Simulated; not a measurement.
# FeCSN: the cost of one run

Method: DFT PBE+D3(BJ), scalar-relativistic, plane waves, PAW.

### 1 The system as given

It takes space group C2/m (No. 12, monoclinic). The conventional cell has a = 10.630 Å, b = 3.742 Å, c = 22.957 Å, α = 90.00°, β = 90.00°, γ = 90.00°. Around Fe (site symmetry m) lie 1 N at 2.06 Å and 2 S at 2.57 Å. N (site symmetry m) is surrounded by 1 C at 1.18 Å. C (site symmetry m) has 1 N at 1.18 Å as nearest neighbours. S (site symmetry m) has 1 C at 1.67 Å as nearest neighbours.

As a file:

```cif
data_structure
_symmetry_space_group_name_H-M 'P 1'
_symmetry_Int_Tables_number 1
_cell_length_a 3.7420
_cell_length_b 5.6347
_cell_length_c 22.9568
_cell_angle_alpha 90.000
_cell_angle_beta 90.000
_cell_angle_gamma 109.393
_cell_volume 456.58
loop_
_atom_site_label
_atom_site_type_symbol
_atom_site_fract_x
_atom_site_fract_y
_atom_site_fract_z
_atom_site_occupancy
Fe1 Fe 0.15055 0.30110 0.37026 1
N1 N 0.31750 0.63501 0.41608 1
C1 C 0.42536 0.85072 0.42787 1
S1 S 0.58042 0.16083 0.43949 1
S2 S 0.87123 0.74247 0.56051 1
C2 C 0.02629 0.05258 0.57213 1
N2 N 0.13415 0.26829 0.58392 1
Fe2 Fe 0.30110 0.60220 0.62974 1
```

Slab cut from the bulk at the bulk's listed lattice constants, lower half held.

### 2 Relaxing the atoms

Input file input.yaml:

```yaml
crystal:
  lattice:
    - [3.742, 0.0, 0.0]
    - [-1.871, 5.315, 0.0]
    - [0.0, 0.0, 22.9567698866]
  atoms:
    - { symbol: Fe, position: [0.15055033, 0.30110066, 0.3702611492], spin: 4.0 }
    - { symbol: "N", position: [0.31750451, 0.63500901, 0.4160797216] }
    - { symbol: C, position: [0.4253625, 0.850725, 0.4278651993] }
    - { symbol: S, position: [0.58041716, 0.16083431, 0.4394898018] }
    - { symbol: S, position: [0.87123383, 0.74246766, 0.5605101982] }
    - { symbol: C, position: [0.02628849, 0.05257697, 0.5721348007] }
    - { symbol: "N", position: [0.13414648, 0.26829296, 0.5839202784] }
    - { symbol: Fe, position: [0.30110066, 0.60220132, 0.6297388508], spin: 4.0 }
basis:
  ecutwfc: 420
  fft_grid_basis: typed
kpoints:
  mp_grid: { grid: [7, 5, 1] }
hamiltonian:
  xc: pbe
  dispersion: d3bj
scf:
  occupations: { method: gaussian, width: 0.05 }
output:
  forces: true
  eigenvalues: true
  populations: true
efield:
  axis: 3
  dipole_correction: true
  ramp_width: 0.04
magnetization:
  spin_polarized: true
relax:
  adjacent_minimum: "off"
  f_tol: 0.04
  max_steps: 40
  constraints: [{ sites: [0, 1, 2, 3] }]
```

Run with:

```bash
> dft run input.yaml --threads 1 --pin off --max-ram 2211MiB --backend cpu --events-out ev --progress --plain --runs-dir out
```

What time and memory should one allow on 1 thread of Arm Neoverse V2, shared host?

About 15 min, with a peak of 1.1 GiB.
